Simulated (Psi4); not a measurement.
# CHBrF2 (bromodifluoromethane): PBE0/def2-SVP (sweep point 1)

Aim: the energy change on altering one bond length of CHBrF2 (bromodifluoromethane) at PBE0/def2-SVP (sweep point 1), from 2 runs. The job is set up through a Python script.

The results are computed with Psi4 1.11.

## Step 1: The system as given

CHBrF2: 5 atoms, total charge 0, spin state singlet. SMILES: `FC(F)Br`. The shape is that of a PBE0-D4/def2-TZVP optimisation.

Bond lengths: F1–C2 1.332 Å, C2–F3 1.332 Å, C2–Br4 1.938 Å, C2–H5 1.090 Å. Angles: F1–C2–F3 108.5°, F1–C2–Br4 109.7°, F3–C2–Br4 109.7°, F1–C2–H5 110.3°, F3–C2–H5 110.3°, Br4–C2–H5 108.2°.

## Step 2: A single-point energy at PBE0/def2-SVP (sweep point 1)

Contents of calc.py:

```python
import psi4

psi4.set_memory(1600000000)
psi4.set_num_threads(1)
psi4.set_output_file('psi4.out', False)

molecule = psi4.geometry("""
0 1
F      0.174340    -0.623850     1.201130
C      0.141760     0.019230     0.034970
F      0.707870    -0.753840    -0.890480
Br    -1.695370     0.389750    -0.456680
H      0.671400     0.968700     0.111060
symmetry c1
""")

psi4.set_options({
    'basis': 'def2-SVP',
    'puream': True,
    'scf_type': 'pk',
    'dft_radial_points': 99,
    'dft_spherical_points': 590,
})

e, wfn = psi4.energy('pbe0', return_wfn=True)
print(f'pbe0 energy: {e:.10f} Eh')
for k, v in sorted(psi4.core.scalar_variables().items()):
    print(f'{k:45s} {v:18.10f}')
```

Launch:

```bash
python calc.py
```

psi4.out:

```text
[...]
  Running in c1 symmetry.
[...]
  Nuclear repulsion =  258.805637758764249
[...]
  Multiplicity = 1
[...]
  Nalpha       = 30
  Nbeta        = 30
[...]
    Number of basis functions: 79
[...]
   @RKS iter   1: -2811.21360379758607   -1.33523e+00   1.70978e-02 DIIS/ADIIS
[...]
   @RKS iter   8: -2811.51223998853902   -1.98456e-08   4.22870e-07 DIIS
[...]
    Orbital Energies [Eh]
    ---------------------
    Doubly Occupied:
       1A   -483.205756     2A    -62.640402     3A    -56.430206
       4A    -56.426681     5A    -56.426637     6A    -24.815059
       7A    -24.814981     8A    -10.454855     9A     -8.787005
      10A     -6.601878    11A     -6.588894    12A     -6.588732
      13A     -2.687418    14A     -2.683704    15A     -2.683576
      16A     -2.673159    17A     -2.673158    18A     -1.314436
      19A     -1.247604    20A     -0.841995    21A     -0.712166
      22A     -0.610271    23A     -0.601728    24A     -0.560084
      25A     -0.473645    26A     -0.456454    27A     -0.450229
      28A     -0.375669    29A     -0.319906    30A     -0.319091
[...]
  @RKS Final Energy: -2811.51223998853902
   => Energetics <=
    Nuclear Repulsion Energy =            258.8056377587642487
    One-Electron Energy =               -4427.4780242795177401
    Two-Electron Energy =                1445.8898470752949379
    DFT Exchange-Correlation Energy =     -88.7297005430803694
    Empirical Dispersion Energy =           0.0000000000000000
    VV10 Nonlocal Energy =                  0.0000000000000000
    Total Energy =                      -2811.5122399885390223
[...]
 Multipole Moments:
 ------------------------------------------------------------------------------------
     Multipole            Electronic (a.u.)      Nuclear  (a.u.)        Total (a.u.)
 ------------------------------------------------------------------------------------
 L = 1.  Multiply by 2.5417464519 to convert [e a0] to [Debye]
 Dipole X            :         -5.5431667            5.8091843            0.2660176
 Dipole Y            :          1.1402762           -0.6585486            0.4817276
 Dipole Z            :         -1.4848069            1.5227463            0.0379393
 Magnitude           :                                                    0.5516033
[...]
```

Standard output:

```text
pbe0 energy: -2811.5122399885 Eh
CURRENT ENERGY                                  -2811.5122399885
CURRENT REFERENCE ENERGY                        -2811.5122399885
DD SOLVATION ENERGY                                 0.0000000000
DFT FUNCTIONAL TOTAL ENERGY                     -2811.5122399885
DFT TOTAL ENERGY                                -2811.5122399885
DFT VV10 ENERGY                                     0.0000000000
DFT XC ENERGY                                     -88.7297005431
GRID ELECTRONS ALPHA                               30.0000002515
GRID ELECTRONS BETA                                30.0000002515
GRID ELECTRONS TOTAL                               60.0000005030
NUCLEAR REPULSION ENERGY                          258.8056377588
ONE-ELECTRON ENERGY                             -4427.4780242795
PCM POLARIZATION ENERGY                             0.0000000000
PE ENERGY                                           0.0000000000
SCF ITERATION ENERGY                            -2811.5122399885
SCF ITERATIONS                                      8.0000000000
SCF TOTAL ENERGY                                -2811.5122399885
TWO-ELECTRON ENERGY                              1445.8898470753
XC GRID RADIAL POINTS                              99.0000000000
XC GRID SPHERICAL POINTS                          590.0000000000
XC GRID TOTAL POINTS                           274781.0000000000
```

It took 9.9 s on 1 thread of Intel Xeon at 2.70GHz, shared host; peak memory 0.79 GiB.

## Step 3: The distorted shape at the same level

Contents of calc.py:

```python
import psi4

psi4.set_memory(1600000000)
psi4.set_num_threads(1)
psi4.set_output_file('run.log', False)

geom = psi4.geometry("""
0 1
F      0.541723    -0.697945     1.299449
C      0.509143    -0.054865     0.133289
F      1.075253    -0.827935    -0.792161
Br    -1.695370     0.389750    -0.456680
H      1.038783     0.894605     0.209379
symmetry c1
""")

psi4.set_options({
    'basis': 'def2-SVP',
    'reference': 'rks',
    'puream': True,
    'scf_type': 'pk',
    'dft_radial_points': 99,
    'dft_spherical_points': 590,
})

e, wfn = psi4.energy("pbe0", return_wfn=True)
print(f'total energy {e:.8f} hartree = {e * 27.211386:.5f} eV')
```

Launch:

```bash
python calc.py
```

run.log:

```text
[...]
  Running in c1 symmetry.
[...]
  Nuclear repulsion =  234.178256357505262
[...]
  Multiplicity = 1
[...]
  Nalpha       = 30
  Nbeta        = 30
[...]
    Number of basis functions: 79
[...]
   @RKS iter   1: -2811.12893300981250   -1.53342e+00   1.75691e-02 ADIIS/DIIS
[...]
   @RKS iter   9: -2811.48496883081680   -7.08951e-09   1.90646e-07 DIIS
[...]
    Orbital Energies [Eh]
    ---------------------
    Doubly Occupied:
       1A   -483.193374     2A    -62.626202     3A    -56.416498
       4A    -56.412542     5A    -56.412527     6A    -24.840971
       7A    -24.840911     8A    -10.483903     9A     -8.770902
      10A     -6.586044    11A     -6.572451    12A     -6.572398
      13A     -2.671086    14A     -2.667456    15A     -2.667415
      16A     -2.656563    17A     -2.656562    18A     -1.333335
      19A     -1.267597    20A     -0.784730    21A     -0.734434
      22A     -0.623672    23A     -0.618586    24A     -0.569238
      25A     -0.490651    26A     -0.469285    27A     -0.466445
      28A     -0.353556    29A     -0.301683    30A     -0.301604
[...]
  @RKS Final Energy: -2811.48496883081680
   => Energetics <=
    Nuclear Repulsion Energy =            234.1782563575052620
    One-Electron Energy =               -4378.4320663290282027
    Two-Electron Energy =                1421.4120529431040723
    DFT Exchange-Correlation Energy =     -88.6432118023976869
    Empirical Dispersion Energy =           0.0000000000000000
    VV10 Nonlocal Energy =                  0.0000000000000000
    Total Energy =                      -2811.4849688308167970
[...]
 Multipole Moments:
 ------------------------------------------------------------------------------------
     Multipole            Electronic (a.u.)      Nuclear  (a.u.)        Total (a.u.)
 ------------------------------------------------------------------------------------
 L = 1.  Multiply by 2.5417464519 to convert [e a0] to [Debye]
 Dipole X            :         -6.0745209            6.8126883            0.7381674
 Dipole Y            :          1.2203168           -0.8609385            0.3593782
 Dipole Z            :         -1.6253229            1.7913039            0.1659810
 Magnitude           :                                                    0.8376118
[...]
```

On the terminal:

```text
total energy -2811.48496883 hartree = -76504.40272 eV
```

It took 11 s on 1 thread of Intel Xeon at 2.70GHz, shared host; peak memory 0.77 GiB.

## Step 4: Outcome

Level: PBE0/def2-SVP (sweep point 1).

```
                                                          quantity           value
                                         first shape: total energy  -2811.51224 Eh
                                        first shape: dipole moment          1.40 D
                                          first shape: HOMO energy        -8.68 eV
                                          first shape: LUMO energy        -0.17 eV
                                        first shape: HOMO–LUMO gap         8.52 eV
                                     distorted shape: total energy  -2811.48497 Eh
                                    distorted shape: dipole moment          2.13 D
                                      distorted shape: HOMO energy        -8.21 eV
                                      distorted shape: LUMO energy        -2.65 eV
                                    distorted shape: HOMO–LUMO gap         5.55 eV
energy change with the C2–Br4 bond stretched from 1.938 to 2.325 Å        0.742 eV
```

In words: With the C2–Br4 bond stretched from 1.938 to 2.325 Å the energy rises by 0.74 eV (71.6 kJ/mol). The first shape isn't relaxed at this level, so the change isn't measured from a minimum.
